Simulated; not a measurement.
**BCCD(T)/6-31G(d) (spherical functions) run of Si2H4F2 (SMILES F[SiH2][SiH2]F)**

Aim: the energy change on altering one bond length of Si2H4F2 at BCCD(T)/6-31G* (spherical functions), from 2 runs. 

Program for the calculation: unnamed code.

56 further runs of the same task are left out: 56 set aside as unsound or not needed.

## (1) The structure to begin with

The species is Si2H4F2 (8 atoms), meant as a singlet with charge 0. SMILES: `F[SiH2][SiH2]F`. The shape is that of a PBE0-D4/def2-TZVP optimisation. This is one conformer, not always the lowest.

Bond lengths: F1–Si2 1.605 Å, Si2–Si3 2.350 Å, Si3–F4 1.605 Å, Si2–H5 1.485 Å, Si2–H6 1.487 Å, Si3–H7 1.487 Å, Si3–H8 1.485 Å. Some angles: F1–Si2–Si3 110.4°, Si2–Si3–F4 110.4°, F1–Si2–H5 108.0°, F1–Si2–H6 108.1°, Si3–Si2–H5 111.7°, Si3–Si2–H6 109.2°, Si2–Si3–H7 109.2°, Si2–Si3–H8 111.7°, F4–Si3–H7 108.1°, F4–Si3–H8 108.0°.

## (2) A single-point energy at BCCD(T)/6-31G(d) (spherical functions)

The input, run.yaml:

```yaml
basis:
  gaussian:
    orbitals: 6-31G_st_-spherical.json
crystal:
  periodic: [false, false, false]
  atoms:
    - symbol: F
      position_ang: [-1.934800, 1.205800, -0.274500]
    - symbol: Si
      position_ang: [-0.357800, 1.128100, 0.012400]
    - symbol: Si
      position_ang: [0.358600, -1.109600, 0.044100]
    - symbol: F
      position_ang: [0.281000, -1.742000, -1.428800]
    - symbol: H
      position_ang: [0.340100, 1.914200, -1.037000]
    - symbol: H
      position_ang: [-0.099800, 1.743700, 1.341600]
    - symbol: H
      position_ang: [1.774800, -1.164000, 0.495400]
    - symbol: H
      position_ang: [-0.477100, -1.941900, 0.946800]
scf:
  omitted_lower_state_checks: [cluster_reference, increment]
accuracy: high
correlation:
  method: bccd_t
  frozen_orbitals: {F: 1, H: 0, Si: 5}
```

The basis set 6-31G* is read from a file made from the Basis Set Exchange's data (not shown).

Launch:

```sh
$ dft run run.yaml --threads 1 --pin off --max-ram 3480MiB --events-out events.jsonl --progress --plain --runs-dir runs
```

Log:

```text
Warning: RAYON_NUM_THREADS=1 ignored (pool sized by the plan → 1); use --threads N
Functional definition: HF
  name "HF"
  exchange = exact_x
  correlation = 0
these checks for a lower state are left out or cut short: cluster_reference, increment
1574 factors; integrals over basis functions are off by at most 4.2e-9 eV
mean field evaluation 1: about -21198.7742 eV, gradient 3.4e1 eV
mean field evaluation 2: about -21198.8714 eV, gradient 3.4e1 eV
mean field evaluation 4: about -21201.4727 eV, gradient 2.3e0 eV
mean field evaluation 8: about -21201.5004 eV, gradient 6.4e-2 eV
mean field -21201.50043726 eV, -779.1407701761 hartree, gradient 3.6e-8 eV, S^2 0.000000; 0 other end points of the search recorded, 0 dependent functions left out
12 core orbitals not correlated: weight in the atoms' cores, before any rotation towards them, 1.000 or more for the frozen orbitals, at most 0.000 for the correlated occupied ones
reference -21201.50043726 eV, -779.1407701761 hartree; 13, 13 occupied and 47, 47 virtual orbitals, 1574 factors
second order -13.50263670 eV of doubles, -0.00000000 eV of singles
cycle   1  -13.84651670 eV  change   -3.4e-1 eV  update   9.8e-2
cycle   2  -14.22239601 eV  change   -3.8e-1 eV  update   3.4e-2
cycle   3  -14.33987848 eV  change   -1.2e-1 eV  update   1.7e-2
cycle   4  -14.32900622 eV  change    1.1e-2 eV  update   2.8e-3
cycle   5  -14.32758235 eV  change    1.4e-3 eV  update   8.6e-4
cycle   6  -14.32767316 eV  change   -9.1e-5 eV  update   2.7e-4
cycle   7  -14.32746592 eV  change    2.1e-4 eV  update   1.0e-4
cycle   8  -14.32739259 eV  change    7.3e-5 eV  update   2.7e-5
cycle   9  -14.32741010 eV  change   -1.8e-5 eV  update   1.0e-5
cycle  10  -14.32742087 eV  change   -1.1e-5 eV  update   3.9e-6
cycle  11  -14.32742037 eV  change    4.9e-7 eV  update   1.3e-6
cycle  12  -14.32742129 eV  change   -9.2e-7 eV  update   4.8e-7
cycle  13  -14.32742098 eV  change    3.1e-7 eV  update   2.0e-7
cycle  14  -14.32742099 eV  change   -7.8e-9 eV  update   8.0e-8
cycle  15  -14.32742102 eV  change   -3.1e-8 eV  update   4.1e-8
cycle  16  -14.32742102 eV  change   -1.5e-9 eV  update   2.3e-8
cycle  17  -14.32742133 eV  change   -3.1e-7 eV  update   9.6e-8
cycle  18  -14.32742131 eV  change    2.5e-8 eV  update   2.3e-8
cycle  19  -14.32742132 eV  change   -9.0e-9 eV  update   7.0e-9
cycle  20  -14.32742132 eV  change    2.4e-9 eV  update   2.5e-9
perturbative correction -0.31992029 eV, -0.0117568540 hartree
Total energy: -21216.14777887 eV, -779.6790500519 hartree
Checks for a lower state left out: cluster_reference, increment
```

Run time: 13 s. Hardware: 1 thread of Arm Neoverse V2, shared host; peak memory 0.37 GiB.

## (3) The distorted shape, same level

The input, input.yaml:

```yaml
crystal:
  periodic: [false, false, false]
  atoms:
    - symbol: F
      position_ang: [-1.809470, 1.330620, -0.409878]
    - symbol: Si
      position_ang: [-0.232470, 1.252920, -0.122978]
    - symbol: Si
      position_ang: [0.483930, -0.984780, -0.091278]
    - symbol: F
      position_ang: [0.406330, -1.617180, -1.564178]
    - symbol: H
      position_ang: [0.465430, 2.039020, -1.172378]
    - symbol: H
      position_ang: [0.025530, 1.868520, 1.206222]
    - symbol: H
      position_ang: [1.900130, -1.039180, 0.360022]
    - symbol: H
      position_ang: [-0.477100, -1.941900, 0.946800]
basis:
  gaussian: {orbitals: 6-31G_st_-spherical.json}
correlation: {method: bccd_t, frozen_orbitals: {F: 1, H: 0, Si: 5}}
accuracy: high
scf: {omitted_lower_state_checks: [cluster_reference, increment]}
```

The basis set 6-31G* is read from a file made from the Basis Set Exchange's data (not shown).

Launch:

```sh
$ dft run input.yaml --threads 1 --pin off --max-ram 3480MiB --events-out events.jsonl --progress --plain --runs-dir runs
```

Log:

```text
Warning: RAYON_NUM_THREADS=1 ignored (pool sized by the plan → 1); use --threads N
Functional definition: HF
  name "HF"
  exchange = exact_x
  correlation = 0
these checks for a lower state are left out or cut short: cluster_reference, increment
1575 factors; integrals over basis functions are off by at most 9.1e-9 eV
mean field evaluation 1: about -21198.3509 eV, gradient 3.4e1 eV
mean field evaluation 2: about -21198.4429 eV, gradient 3.4e1 eV
mean field evaluation 4: about -21201.0572 eV, gradient 2.3e0 eV
mean field evaluation 8: about -21201.0857 eV, gradient 6.7e-2 eV
mean field -21201.08568812 eV, -779.1255284265 hartree, gradient 3.9e-8 eV, S^2 0.000000; 0 other end points of the search recorded, 0 dependent functions left out
12 core orbitals not correlated: weight in the atoms' cores, before any rotation towards them, 1.000 or more for the frozen orbitals, at most 0.000 for the correlated occupied ones
reference -21201.08568812 eV, -779.1255284265 hartree; 13, 13 occupied and 47, 47 virtual orbitals, 1575 factors
second order -13.56345784 eV of doubles, -0.00000000 eV of singles
cycle   1  -13.91726035 eV  change   -3.5e-1 eV  update   1.0e-1
cycle   2  -14.30806071 eV  change   -3.9e-1 eV  update   3.6e-2
cycle   3  -14.43319290 eV  change   -1.3e-1 eV  update   1.7e-2
cycle   4  -14.42223955 eV  change    1.1e-2 eV  update   2.9e-3
cycle   5  -14.42084716 eV  change    1.4e-3 eV  update   9.1e-4
cycle   6  -14.42098142 eV  change   -1.3e-4 eV  update   3.0e-4
cycle   7  -14.42075791 eV  change    2.2e-4 eV  update   1.1e-4
cycle   8  -14.42067445 eV  change    8.3e-5 eV  update   3.2e-5
cycle   9  -14.42069793 eV  change   -2.3e-5 eV  update   1.2e-5
cycle  10  -14.42071037 eV  change   -1.2e-5 eV  update   4.7e-6
cycle  11  -14.42070970 eV  change    6.7e-7 eV  update   1.6e-6
cycle  12  -14.42071074 eV  change   -1.0e-6 eV  update   5.8e-7
cycle  13  -14.42071037 eV  change    3.7e-7 eV  update   2.4e-7
cycle  14  -14.42071033 eV  change    4.1e-8 eV  update   9.6e-8
cycle  15  -14.42071038 eV  change   -4.3e-8 eV  update   4.8e-8
cycle  16  -14.42071036 eV  change    1.6e-8 eV  update   2.6e-8
cycle  17  -14.42071010 eV  change    2.6e-7 eV  update   1.1e-7
cycle  18  -14.42071010 eV  change    5.3e-9 eV  update   2.7e-8
cycle  19  -14.42071009 eV  change    7.4e-9 eV  update   8.4e-9
cycle  20  -14.42071009 eV  change   6.0e-10 eV  update   2.9e-9
perturbative correction -0.32945560 eV, -0.0121072701 hartree
Total energy: -21215.83585382 eV, -779.6675870177 hartree
Checks for a lower state left out: cluster_reference, increment
```

It took 12 s on 1 thread of Arm Neoverse V2, shared host; peak memory 0.36 GiB.

## (4) What came out

Level: BCCD(T)/6-31G* (spherical functions), 12 core orbitals frozen.

| quantity | value |
| --- | --- |
| first shape: total energy | -779.67905 Eh |
| first shape: correlation energy (12 core orbitals frozen) | -538.3 mEh |
| first shape: (T) correction | -11.76 mEh |
| distorted shape: total energy | -779.66759 Eh |
| distorted shape: correlation energy (12 core orbitals frozen) | -542.1 mEh |
| distorted shape: (T) correction | -12.11 mEh |
| energy change with the Si3–H8 bond stretched from 1.485 to 1.708 Å | 0.312 eV |

In words: With the Si3–H8 bond stretched from 1.485 to 1.708 Å the energy rises by 0.31 eV (7.2 kcal/mol). The first shape isn't relaxed at this level, so the change isn't measured from a minimum. The triples (first shape) make up 2.2 % of the correlation energy. The triples (distorted shape) make up 2.2 % of the correlation energy.
